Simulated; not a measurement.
# Si4Hg: from a guess to a relaxed structure, part 2 of 2

Where does this trial cell of Si4Hg go when cell and atoms are let free?

DFT PBE, scalar-relativistic, plane waves, PAW. Earlier steps stand in the parts before.

## Step 4: Relaxation on the finer mesh

The end of the coarse run is made exact in the group found at a tolerance of 0.06 Å and reduced to its primitive cell.

input.yaml

```yaml
crystal:
  lattice:
    - [-3.015730991, 3.015730991, 3.015730991]
    - [3.015730991, -3.015730991, 3.015730991]
    - [3.015730991, 3.015730991, -3.015730991]
  atoms:
    - { symbol: Si, position: [0.5, 0.5, 0.5] }
    - { symbol: Si, position: [0.5, 0.0, 0.0] }
    - { symbol: Si, position: [0.0, 0.0, 0.5] }
    - { symbol: Si, position: [0.0, 0.5, 0.0] }
    - { symbol: Hg, position: [0.0, 0.0, 0.0] }
basis:
  ecutwfc: 420
kpoints:
  mp_grid: { grid: [10, 10, 10] }
hamiltonian:
  xc: pbe
scf:
  occupations: { method: gaussian, width: 0.1 }
output:
  forces: true
  stress: true
  eigenvalues: true
  write_density: true
  write_potential: true
  elf: true
  volumetric_format: npy
relax:
  adjacent_minimum: "off"
  f_tol: 0.01
  max_steps: 80
  cell: { stress_tol: 0.05 }
```

Command:

```console
dft run input.yaml --threads 1 --pin off --max-ram 2048MiB --backend cpu --events-out ev --progress --plain --runs-dir out
```

The program printed:

```text
Warning: RAYON_NUM_THREADS=1 ignored (pool sized by the plan → 1); use --threads N
Engine: dft, aarch64-unknown-linux-gnu
Pseudopotentials: kind: paw
Pseudopotential: Si, paw, valence charge 4, recommended cutoff 420 eV (normal), Si.paw
Pseudopotential: Hg, paw, valence charge 20, recommended cutoff 420 eV (normal), Hg.paw
Functional definition: PBE
  parameter kappa = 0.804
  parameter beta = 0.06672455060314922
  exchange = pbe_x(kappa = kappa, mu = beta*pi^2/3)
  correlation = pbe_c(beta = beta)
Crystal: 5 atoms, lattice volume = 109.708 Å³
Basis set: ecut = 420 eV, 2123 PW (Γ), exchange–correlation on 72×72×72 points (8 copies of the dense FFT grid, shifted against one another)
Bands: 23, of which v1, the nominal top of the filled ones, is band 18 counted from 1 (17 counted from 0)
Symmetry: 48 space group operations
Space group: Im-3m (ITA 229), of the structure as read, at distance tolerance 4.8e-5 Å
k-points: 47 of 1000
Non-local potential: Si, projectors of the file, l = 0: 2, l = 1: 2, l = 2: 2
Non-local potential: Hg, projectors of the file, l = 0: 3, l = 1: 2, l = 2: 2, l = 3: 1
PAW form: soft (Blöchl's): semilocal exchange-correlation on the pseudo side does not see the compensation charge
PAW one-centre angular grid: Si, 110 points (default); XC on 64 Gauss nodes
PAW one-centre angular grid: Hg, 590 points (default); XC on 64 Gauss nodes
Initial density: superposition of atomic densities (neutral atoms: chi_scale 0, normalization atom), corrected by the library's trained network
Initial wavefunctions: pseudopotential atomic-orbital guess
Functional: x = pbe(κ = 0.804, μ = 0.2195149727645171), c = pbe(β = 0.06672455060314922)
SCF iter   1: F=—  HF=-16351.040937 eV  |F-HF|=—  |Δ(HF+E_count)|=         —  Δρ=1.36e-3  dr2=3.02e-3  ethr=1.77e-3  ⟨swp⟩=5.6  Hψ=5333  notcnv=0
preconditioner: auto → Kerker (q_TF=auto, 2.266 Å⁻¹)  [metal: Δε(μ)=0.007 eV  Ē_g=7.998 eV  σ=0.100 eV  W_gap=0.04  n_scr=18 (ndim 8)  ℏωp=18.8 eV  f_vac=0.000  D(μ)=2.81/eV (n_scr^D=18)]
SCF iter   2: F=—  HF=-16351.041572 eV  |F-HF|=—  |Δ(HF+E_count)|=   6.35e-4  Δρ=8.57e-4  dr2=1.13e-3  ethr=8.40e-6  ⟨swp⟩=2.0  Hψ=1926  notcnv=0
SCF iter   3: F=—  HF=-16351.041901 eV  |F-HF|=—  |Δ(HF+E_count)|=   3.29e-4  Δρ=2.39e-4  dr2=1.70e-4  ethr=3.15e-6  ⟨swp⟩=2.0  Hψ=1701  notcnv=0
SCF iter   4: F=—  HF=-16351.041899 eV  |F-HF|=—  |Δ(HF+E_count)|=   2.25e-6  Δρ=8.81e-5  dr2=1.81e-5  ethr=4.71e-7  ⟨swp⟩=2.4  Hψ=1645  notcnv=0
SCF iter   5: F=—  HF=-16351.041878 eV  |F-HF|=—  |Δ(HF+E_count)|=   2.07e-5  Δρ=2.07e-5  dr2=7.49e-7  ethr=5.02e-8  ⟨swp⟩=2.0  Hψ=1553  notcnv=0
SCF iter   6: F=-16351.041878 eV  HF=-16351.041878 eV  |F-HF|=2.86e-8  |Δ(HF+E_count)|=   1.71e-7  Δρ=8.42e-6  dr2=8.91e-8  ethr=2.78e-10  ⟨swp⟩=11.6  Hψ=8513  notcnv=0
SCF 1 converged in 6 iterations: F = -16351.041878 eV  dr2 = 8.91e-8
relax step   1: F+E_penalty+E_count = -16351.04187800 eV  Δ(F+E_penalty+E_count) = +0.000e0 eV  max|allowed force component| = 1.710e-30 eV/Å  Δτ_max = 0.0000 Å  P = +0.675 GPa  Ω = 109.708 Å³  (6 SCF iters, dr2 threshold 1.00e-7 eV, accepted)
Crystal: 5 atoms, lattice volume = 111.261 Å³
Basis set: ecut = 420 eV, 2171 PW (Γ), exchange–correlation on 72×72×72 points (8 copies of the dense FFT grid, shifted against one another)
Initial density: handed on by an earlier stage of this run
Initial wavefunctions: those handed on with the density
iter 1 solved again at ethr=5.69e-6 eV; its pass at ethr=3.10e-3 eV (dr2=2.05e-3 eV) is discarded
SCF iter   1: F=—  HF=-16351.044736 eV  |F-HF|=—  |Δ(HF+E_count)|=         —  Δρ=9.40e-4  dr2=2.22e-3  ethr=5.69e-6  ⟨swp⟩=1.5  Hψ=6263  notcnv=0
preconditioner: auto → Kerker (q_TF=auto, 2.261 Å⁻¹)  [metal: Δε(μ)=0.003 eV  Ē_g=7.954 eV  σ=0.100 eV  W_gap=0.02  n_scr=18 (ndim 8)  ℏωp=18.6 eV  f_vac=0.000  D(μ)=2.93/eV (n_scr^D=18)]
SCF iter   2: F=—  HF=-16351.044215 eV  |F-HF|=—  |Δ(HF+E_count)|=   5.21e-4  Δρ=3.95e-4  dr2=4.17e-4  ethr=5.69e-6  ⟨swp⟩=2.9  Hψ=1729  notcnv=0
SCF iter   3: F=—  HF=-16351.044095 eV  |F-HF|=—  |Δ(HF+E_count)|=   1.20e-4  Δρ=1.50e-4  dr2=3.78e-5  ethr=1.16e-6  ⟨swp⟩=2.4  Hψ=1605  notcnv=0
SCF iter   4: F=—  HF=-16351.044092 eV  |F-HF|=—  |Δ(HF+E_count)|=   3.82e-6  Δρ=2.83e-5  dr2=1.08e-6  ethr=1.05e-7  ⟨swp⟩=2.1  Hψ=1637  notcnv=0
SCF iter   5: F=-16351.044092 eV  HF=-16351.044092 eV  |F-HF|=1.08e-8  |Δ(HF+E_count)|=   4.02e-7  Δρ=9.27e-6  dr2=9.46e-8  ethr=1.39e-9  ⟨swp⟩=10.6  Hψ=8401  notcnv=0
SCF 2 converged in 5 iterations: F = -16351.044092 eV  dr2 = 9.46e-8
relax step   2: F+E_penalty+E_count = -16351.04409196 eV  Δ(F+E_penalty+E_count) = -2.214e-3 eV  max|allowed force component| = 2.299e-30 eV/Å  Δτ_max = 0.0000 Å  P = -0.160 GPa  Ω = 111.261 Å³  energy of the carried Pulay correction = -2.278e-4 eV  (5 SCF iters, dr2 threshold 5.00e-7 eV, accepted)
Crystal: 5 atoms, lattice volume = 110.960 Å³
iter 1 solved again at ethr=1.16e-7 eV; its pass at ethr=3.10e-3 eV (dr2=4.19e-5 eV) is discarded
SCF iter   1: F=—  HF=-16351.044337 eV  |F-HF|=—  |Δ(HF+E_count)|=         —  Δρ=1.76e-4  dr2=7.88e-5  ethr=1.16e-7  ⟨swp⟩=2.2  Hψ=6211  notcnv=0
eigensolver tolerance schedule calibrated: the retry pair's looser diagonalisation under-reported the residual by θ = 0.47 (0.11/decade); ethr = c·dr2/N_el runs at the constant in force after the calibration composes with the one it found (an armed cap, an earlier calibration), c = 8.9e-2
preconditioner: auto → Kerker (q_TF=auto, 2.262 Å⁻¹)  [metal: Δε(μ)=0.004 eV  Ē_g=7.944 eV  σ=0.100 eV  W_gap=0.03  n_scr=18 (ndim 8)  ℏωp=18.7 eV  f_vac=0.000  D(μ)=2.88/eV (n_scr^D=18)]
SCF iter   2: F=—  HF=-16351.044294 eV  |F-HF|=—  |Δ(HF+E_count)|=   4.32e-5  Δρ=7.41e-5  dr2=1.41e-5  ethr=1.16e-7  ⟨swp⟩=2.1  Hψ=1701  notcnv=0
SCF iter   3: F=—  HF=-16351.044290 eV  |F-HF|=—  |Δ(HF+E_count)|=   3.65e-6  Δρ=2.80e-5  dr2=1.37e-6  ethr=3.51e-8  ⟨swp⟩=2.2  Hψ=1561  notcnv=0
SCF iter   4: F=-16351.044290 eV  HF=-16351.044290 eV  |F-HF|=9.11e-10  |Δ(HF+E_count)|=   2.17e-7  Δρ=5.61e-6  dr2=3.92e-8  ethr=1.59e-10  ⟨swp⟩=7.2  Hψ=7704  notcnv=0
SCF 3 converged in 4 iterations: F = -16351.044290 eV  dr2 = 3.92e-8
relax step   3: F+E_penalty+E_count = -16351.04429015 eV  Δ(F+E_penalty+E_count) = -1.982e-4 eV  max|allowed force component| = 7.213e-30 eV/Å  Δτ_max = 0.0000 Å  P = -0.003 GPa  Ω = 110.960 Å³  energy of the carried Pulay correction = -1.839e-4 eV  (4 SCF iters, dr2 threshold 6.41e-8 eV, accepted)
Initial wavefunctions: pseudopotential atomic-orbital guess (no wavefunctions were taken with the density)
iter 1 solved again at ethr=4.29e-7 eV; its pass at ethr=3.10e-3 eV (dr2=1.54e-4 eV) is discarded
SCF iter   1: F=—  HF=-16351.044446 eV  |F-HF|=—  |Δ(HF+E_count)|=         —  Δρ=6.31e-5  dr2=1.55e-7  ethr=4.29e-7  ⟨swp⟩=3.0  Hψ=8101  notcnv=0
eigensolver tolerance schedule: the retry pair's looser diagonalisation over-reported the residual by 996.71 of it (diagonalisation noise at 0.16 of the residual, at the tolerance the schedule requests for it); recorded, not acted on — ethr = c·dr2/N_el stays at c = 1.0e-1
preconditioner: auto → Kerker (q_TF=auto, 2.262 Å⁻¹)  [metal: Δε(μ)=0.004 eV  Ē_g=7.948 eV  σ=0.100 eV  W_gap=0.02  n_scr=18 (ndim 8)  ℏωp=18.7 eV  f_vac=0.000  D(μ)=2.88/eV (n_scr^D=18)]
SCF iter   2: F=—  HF=-16351.044463 eV  |F-HF|=—  |Δ(HF+E_count)|=   1.76e-5  Δρ=3.21e-5  dr2=4.75e-8  ethr=4.30e-10  ⟨swp⟩=2.2  Hψ=1771  notcnv=0
SCF iter   3: F=—  HF=-16351.044477 eV  |F-HF|=—  |Δ(HF+E_count)|=   1.39e-5  Δρ=1.19e-6  dr2=1.89e-9  ethr=1.32e-10  ⟨swp⟩=2.0  Hψ=1762  notcnv=0
SCF iter   4: F=—  HF=-16351.044477 eV  |F-HF|=—  |Δ(HF+E_count)|=   6.68e-9  Δρ=3.93e-7  dr2=1.64e-10  ethr=5.24e-12  ⟨swp⟩=2.0  Hψ=1473  notcnv=0
SCF iter   5: F=-16351.044477 eV  HF=-16351.044477 eV  |F-HF|=3.64e-12  |Δ(HF+E_count)|=  5.07e-10  Δρ=6.93e-8  dr2=4.17e-12  ethr=1.00e-12  ⟨swp⟩=7.3  Hψ=5905  notcnv=0
SCF 4 converged in 5 iterations: F = -16351.044477 eV  dr2 = 4.17e-12
relax step   4: F+E_penalty+E_count = -16351.04447739 eV  Δ(F+E_penalty+E_count) = -1.872e-4 eV  max|allowed force component| = 1.312e-29 eV/Å  Δτ_max = 0.0000 Å  P = -0.002 GPa  Ω = 110.960 Å³  stress off target by 2.46e-3 GPa  SCF on the basis re-selected at this cell (its energy is not comparable with the rows above)  (5 SCF iters)
basis re-selected at this cell: Δ(F+E_penalty+E_count) = -1.872e-4 eV, ΔP = +0.001 GPa vs the last step (what re-selecting the basis moved, of the pressure what is left beyond the Pulay correction that the steps carried, after the strain that the cell walked since its last selection, with what the two solves' SCF thresholds leave and, on support functions, any second-order correction that the steps lacked; it is no measure of the basis error at this ecutwfc). This SCF's stress stands 2.46e-3 GPa from its target on what of the cell is left free (relax.cell.stress_tol is 5.00e-2 GPa) and its largest allowed force component is 1.31e-29 eV/Å (relax.f_tol is 1.00e-2 eV/Å): within both
SCF converged after 5 iterations
Free energy (F): -16351.044477 eV
Harris-Foulkes:  -16351.044477 eV  (|F-HF|=3.64e-12)
Internal energy: -16351.030059 eV  (E = F + TS)
E sigma→0 (E₀):  -16351.037268 eV
Entropy (-TS):   -0.014418 eV (-2.884 meV/atom)
Fermi energy:    7.698087 eV
--- Per-component energies (eV) ---
  E_band       = -511.165086
  E_kinetic    = 752.921621
  E_local      = -4213.336508  (includes V_loc(G=0)·N_el)
  E_nonlocal   = 172.270362
  E_hartree    = 1833.464183
  E_xc         = -437.943507
  E_vxc        = -444.808906  (∫ρ·V_xc dr)
  E_paw        = -11990.230169  (= ΣΔE_a)
  E_vpaw       = -445.140901  (= ΣTr[D̂ρ^β])
  E_aug_tail   = 0.000967  (compensation charges beyond the density's cutoff)
  E_ewald      = -2468.177008
  E_smearing   = -0.014418  (= −TS)
  E_closure    = -0.000000  (closes the sum)
  Σ components = -16351.044477   (vs F -16351.044477, Δ=0.00e0)
--- Forces (eV/Å), atoms counted from 1 ---
  atom   1  Si    -0.00000000     0.00000000     0.00000000
  atom   2  Si    -0.00000000    -0.00000000    -0.00000000
  atom   3  Si    -0.00000000     0.00000000    -0.00000000
  atom   4  Si    -0.00000000    -0.00000000     0.00000000
  atom   5  Hg    -0.00000000     0.00000000    -0.00000000
  max |Σ_I F_I| component: 1.99e-29 eV/Å
--- Stress (GPa, compression-positive) ---
       -0.002457      -0.000000       0.000000
        0.000000      -0.002457       0.000000
        0.000000       0.000000      -0.002457
  P = ⅓ Tr σ = -0.0025 GPa (-0.025 kbar)
--- Band table (eV; the first three rows and the last of 47) ---
  k-point 0: bands = ["-108.5801", "-57.0223", "-57.0223", "-57.0223", "-3.7616", "-1.5931", "-1.5931", "-1.5931", "-0.5580", "-0.5580", "3.8059", "3.8059", "3.8059", "3.9627", "3.9627", "3.9627", "5.6012", "5.6012", "5.6012", "5.8224", "10.7116", "10.7116", "11.3150"]
  k-point 1: bands = ["-108.5801", "-57.0223", "-57.0223", "-57.0223", "-3.6879", "-1.6036", "-1.5910", "-1.5579", "-0.5645", "-0.5616", "2.7855", "3.0096", "3.6904", "3.9746", "4.3979", "4.8547", "5.6248", "5.7281", "5.8598", "6.4126", "10.7190", "10.8725", "11.0244"]
  k-point 2: bands = ["-108.5801", "-57.0223", "-57.0223", "-57.0223", "-3.4724", "-1.6310", "-1.5813", "-1.4576", "-0.5809", "-0.5708", "1.6085", "2.2517", "3.4699", "3.9938", "4.3826", "5.7281", "5.9018", "6.0321", "6.5023", "7.6964", "9.9132", "10.1710", "11.4204"]
  k-point 46: bands = ["-108.5801", "-57.0224", "-57.0224", "-57.0224", "-1.1274", "-1.1274", "-1.1274", "-0.7448", "-0.7448", "-0.5590", "-0.5438", "-0.5438", "-0.5438", "4.1592", "4.1592", "5.1045", "8.1160", "8.1160", "8.1160", "11.3422", "11.3422", "11.3422", "13.4814"]
--- Relaxed structure (3 steps of the walk, 3 accepted, 1 SCFs on fresh bases) ---
  F+E_penalty+E_count = -16351.04447739 eV   max|allowed force component| = 1.312e-29 eV/Å   (the final SCF, on the basis selected at the relaxed cell)
  cell:  # Å, volume = 110.9600 Å³
    - [-3.027160980684727, 3.027160980684727, 3.027160980684727]
    - [3.027160980684727, -3.027160980684727, 3.027160980684727]
    - [3.027160980684727, 3.027160980684727, -3.027160980684727]
  atoms:
    - { symbol: Si, position: [0.49999999999999994, 0.49999999999999994, 0.49999999999999994] }
    - { symbol: Si, position: [0.49999999999999994, 0.0, 0.0] }
    - { symbol: Si, position: [0.0, 0.0, 0.49999999999999994] }
    - { symbol: Si, position: [0.0, 0.49999999999999994, 0.0] }
    - { symbol: Hg, position: [4.1161563752627496e-36, -4.906125780681481e-37, 1.0311179606647886e-36] }
```

Wall time 33 s (1 thread of Arm Neoverse V1, shared host); peak memory 0.41 GiB.

Relaxation path:

| step | energy from step 1 (eV/cell) | largest force component (eV/Å) | pressure (GPa) | volume (Å³) |
| --- | --- | --- | --- | --- |
| 1 | 0.0000 | 0.0000 | 0.67 | 109.71 |
| 2 | -0.0022 | 0.0000 | -0.16 | 111.26 |
| 3 | -0.0024 | 0.0000 | 0.00 | 110.96 |
| 4 | -0.0026 | 0.0000 | 0.00 | 110.96 |

Step 1 is the start. Step 4 repeats the geometry before it on a plane-wave basis chosen anew for that cell, so its energy need not be comparable with the rows above.

Lengths and angles in the start's conventional setting:

|  | before | after | change |
| --- | --- | --- | --- |
| a (Å) | 6.031 | 6.054 | +0.4 % |
| b (Å) | 6.031 | 6.054 | +0.4 % |
| c (Å) | 6.031 | 6.054 | +0.4 % |
| volume (Å³/atom) | 21.94 | 22.19 | +1.1 % |
| shortest distance (Å) | 2.612 | 2.622 | +0.4 % |
| space group (0.01 Å) | Im-3m | Im-3m | same |

Forces and stress were held to the start's 48 operations: a distortion of lower symmetry was not tested.

Axes a, b and c in the maps are those of this run's conventional cell (a, b, c = 6.054, 6.054, 6.054 Å).

Density in a lattice plane of the grid's cell (edges 6.05 and 6.05 Å, at 0.250 of the third edge), which holds Si.

Values in e/Å³, 12 rows by 12 columns:
```
0.14 0.18 0.26 0.31 0.24 0.13 0.08 0.13 0.24 0.31 0.26 0.18
0.18 0.26 0.36 0.28 0.35 0.24 0.15 0.24 0.35 0.28 0.36 0.26
0.20 0.31 0.28 0.04 0.28 0.31 0.20 0.31 0.28 0.04 0.28 0.31
0.15 0.24 0.35 0.28 0.36 0.26 0.18 0.26 0.36 0.28 0.35 0.24
0.08 0.13 0.24 0.31 0.26 0.18 0.14 0.18 0.26 0.31 0.24 0.13
0.06 0.08 0.15 0.20 0.18 0.14 0.14 0.14 0.18 0.20 0.15 0.08
0.08 0.13 0.24 0.31 0.26 0.18 0.14 0.18 0.26 0.31 0.24 0.13
0.15 0.24 0.35 0.28 0.36 0.26 0.18 0.26 0.36 0.28 0.35 0.24
0.20 0.31 0.28 0.04 0.28 0.31 0.20 0.31 0.28 0.04 0.28 0.31
0.18 0.26 0.36 0.28 0.35 0.24 0.15 0.24 0.35 0.28 0.36 0.26
0.14 0.18 0.26 0.31 0.24 0.13 0.08 0.13 0.24 0.31 0.26 0.18
0.14 0.14 0.18 0.20 0.15 0.08 0.06 0.08 0.15 0.20 0.18 0.14
```
Columns run along the first of these edges and rows up along the second, over one cell in 12 and 12 even steps from the bottom left corner. Atoms in the plane (fractional): Si at (0.25, 0.25), Si at (0.75, 0.25), Si at (0.25, 0.75), Si at (0.75, 0.75).

ELF in the same plane.

Values, 12 rows by 12 columns:
```
0.21 0.33 0.61 0.76 0.73 0.49 0.26 0.49 0.73 0.76 0.61 0.33
0.36 0.61 0.67 0.57 0.72 0.73 0.46 0.73 0.72 0.56 0.67 0.61
0.51 0.76 0.56 0.77 0.56 0.76 0.51 0.76 0.56 0.77 0.56 0.76
0.46 0.73 0.72 0.57 0.67 0.61 0.36 0.61 0.67 0.56 0.72 0.73
0.26 0.49 0.73 0.76 0.61 0.33 0.21 0.33 0.61 0.76 0.73 0.49
0.14 0.26 0.46 0.51 0.36 0.21 0.19 0.21 0.36 0.51 0.46 0.26
0.26 0.49 0.73 0.76 0.61 0.33 0.21 0.33 0.61 0.76 0.73 0.49
0.46 0.73 0.72 0.56 0.67 0.61 0.36 0.61 0.67 0.56 0.72 0.73
0.51 0.76 0.56 0.76 0.56 0.76 0.51 0.76 0.57 0.77 0.57 0.76
0.36 0.61 0.67 0.56 0.72 0.73 0.46 0.73 0.72 0.56 0.67 0.61
0.21 0.33 0.61 0.76 0.73 0.49 0.26 0.49 0.73 0.76 0.61 0.33
0.19 0.21 0.36 0.51 0.46 0.26 0.14 0.26 0.46 0.51 0.36 0.21
```
Columns run along the first of these edges and rows up along the second, over one cell in 12 and 12 even steps from the bottom left corner. Atoms in the plane (fractional): Si at (0.25, 0.25), Si at (0.75, 0.25), Si at (0.25, 0.75), Si at (0.75, 0.75).

Both are smooth fields of the valence electrons: close to the nuclei they are not physical.

Maxima of ELF outside the ion cores: 0.80 on the Si–Si line, 1.0 Å from Si; 0.74 in the shell around Si, 0.9 Å from Si.

## Step 5: Changed: xc pbesol, ecutwfc left out

input.yaml: that of step 4 with these lines changed.

```diff
@@ -11,4 +11,2 @@
     - { symbol: Hg, position: [0.0, 0.0, 0.0] }
-basis:
-  ecutwfc: 420
 kpoints:
@@ -16,3 +14,3 @@
 hamiltonian:
-  xc: pbe
+  xc: pbesol
 scf:
@@ -21,8 +19,4 @@
   forces: true
+  eigenvalues: true
   stress: true
-  eigenvalues: true
-  write_density: true
-  write_potential: true
-  elf: true
-  volumetric_format: npy
 relax:
```

Command:

```console
dft run input.yaml --threads 1 --pin off --max-ram 2048MiB --backend cpu --events-out ev --progress --plain --runs-dir out
```

The program printed, cut to the lines that bear on the results:

```text
Warning: RAYON_NUM_THREADS=1 ignored (pool sized by the plan → 1); use --threads N
[...]
[... 3 set-up lines as earlier in the session ...]
Functional definition: PBEsol
[...]
Crystal: 5 atoms, lattice volume = 109.708 Å³
Basis set: ecut = 420 eV, 2123 PW (Γ), exchange–correlation on 72×72×72 points (8 copies of the dense FFT grid, shifted against one another)
Bands: 23, of which v1, the nominal top of the filled ones, is band 18 counted from 1 (17 counted from 0)
[... 2 set-up lines as earlier in the session ...]
k-points: 47 of 1000
[...]
SCF iter   1: F=—  HF=-16148.735230 eV  |F-HF|=—  |Δ(HF+E_count)|=         —  Δρ=2.33e-3  dr2=6.64e-3  ethr=1.77e-3  ⟨swp⟩=5.6  Hψ=5324  notcnv=0
[...]
--- Stress (GPa, compression-positive) ---
       -0.037856       0.000000      -0.000000
        0.000000      -0.037856      -0.000000
        0.000000      -0.000000      -0.037856
  P = ⅓ Tr σ = -0.0379 GPa (-0.379 kbar)
--- Band table (eV; the first three rows and the last of 47) ---
[... band rows left out ...]
[...]
--- Relaxed structure (3 steps of the walk, 3 accepted, 1 SCFs on fresh bases) ---
  F+E_penalty+E_count = -16148.75511189 eV   max|allowed force component| = 1.494e-30 eV/Å   (the final SCF, on the basis selected at the relaxed cell)
  cell:  # Å, volume = 106.4454 Å³
    - [-2.9855360447483594, 2.9855360447483594, 2.9855360447483594]
    - [2.9855360447483594, -2.9855360447483594, 2.9855360447483594]
    - [2.9855360447483594, 2.9855360447483594, -2.9855360447483594]
  atoms:
    - { symbol: Si, position: [0.5, 0.5, 0.5] }
    - { symbol: Si, position: [0.5, 0.0, 0.0] }
    - { symbol: Si, position: [0.0, 0.0, 0.5] }
    - { symbol: Si, position: [0.0, 0.5, 0.0] }
    - { symbol: Hg, position: [-4.4238286699772655e-36, -2.9270445335415584e-36, -5.288637282180723e-36] }
```

It took 31 s on 1 thread of Arm Neoverse V1, shared host; peak memory 0.41 GiB.

| run | ending | energy change | pressure (GPa) | gap (eV) | force (eV/Å) | cycles | time |
| --- | --- | --- | --- | --- | --- | --- | --- |
| step 4 | converged | - | 0.0 | 0.00 | 0.00 | - | 33 s |
| variant | converged | not comparable | 0.0 | 0.00 | 0.00 | - | 31 s |

After a change of functional the difference of the totals has no physical meaning; the final volume goes from 110.96 to 106.45 Å³.

## Step 6: What came out

This closing draws on all 2 parts. Changes of volume or cell count from the first structure of part 1.

```
                              quantity                                                                      value
symmetry at the end (tolerance 0.05 Å)                                                space group Im-3m (No. 229)
                     conventional cell  a = 6.054 Å, b = 6.054 Å, c = 6.054 Å, α = 90.00°, β = 90.00°, γ = 90.00°
                                volume                                                              22.19 Å³/atom
              energy over the elements                                                              +1.13 eV/atom
                       gap on the mesh                                                               none (metal)
```

In words: The space group Im-3m (No. 229) is kept, and the volume per atom grows by 31.7 % from the first guess. The formation energy is positive, so the separate elements lie lower. No finished test with a distortion of lower symmetry is shown, so the end may be a saddle point. The runs treat Hg without spin-orbit coupling.
